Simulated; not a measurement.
# CH5GeInS: the cost of one run

Method: the settings change from run to run; program: unnamed code, Gaussian basis.

### Step 1. The molecule

An earlier PBE0-D4 in a triple-zeta def2 set relaxation fixed the geometry. In takes a core potential in def2 sets; no spin-orbit term is included.

SMILES `[CH3][In]1[S][GeH2]1`, 9 atoms, charge 0, spin multiplicity 1.

Atoms are counted from 1 here; the program's logs count them from 0.

Bond lengths: C1–In2 2.127 Å, C1–H5 1.090 Å, C1–H6 1.090 Å, C1–H7 1.089 Å, In2–S3 2.480 Å, In2–Ge4 2.505 Å, S3–Ge4 2.246 Å, Ge4–H8 1.539 Å, Ge4–H9 1.539 Å. Angles: In2–C1–H5 109.2°, In2–C1–H6 109.5°, In2–C1–H7 109.0°, H5–C1–H6 109.1°, H5–C1–H7 110.0°, H6–C1–H7 110.1°, C1–In2–S3 125.0°, C1–In2–Ge4 178.5°, S3–In2–Ge4 53.5°, In2–S3–Ge4 63.8°, In2–Ge4–S3 62.7°, In2–Ge4–H8 122.4°, In2–Ge4–H9 122.4°, S3–Ge4–H8 114.8°, S3–Ge4–H9 114.8°, H8–Ge4–H9 110.5°.

### Step 2. RPA/def2-TZVPD

This run has multiplicity 3.

File in.yaml:

```yaml
crystal:
  periodic: [false, false, false]
  atoms:
    - {symbol: C, position_ang: [-0.057003, 1.756418, -1.400469]}
    - {symbol: In, position_ang: [-0.177598, 0.098380, -0.074007]}
    - {symbol: S, position_ang: [1.770404, -1.113659, 0.867917]}
    - {symbol: Ge, position_ang: [-0.255195, -1.859208, 1.487513]}
    - {symbol: H, position_ang: [-0.521327, 1.491106, -2.350229]}
    - {symbol: H, position_ang: [-0.587595, 2.605402, -0.970031]}
    - {symbol: H, position_ang: [0.990625, 2.009676, -1.555935]}
    - {symbol: H, position_ang: [-0.593243, -3.282325, 1.008876]}
    - {symbol: H, position_ang: [-0.569057, -1.705809, 2.986365]}
basis:
  gaussian: {orbitals: def2-TZVPD}
magnetization: {spin_polarized: true, initial_magnetization: 2}
hamiltonian: {xc: {name: HF}}
correlation: {method: rpa}
```

Command:

```console
$ dft run in.yaml --threads 4 --pin off --events-out ev --progress --plain --max-ram 10444MiB
```

**Question.** How long does this run take on 4 threads of Intel Xeon Platinum 8488C, shared host, and how much memory does it need?

About 74 s, with a peak of 1.1 GiB.
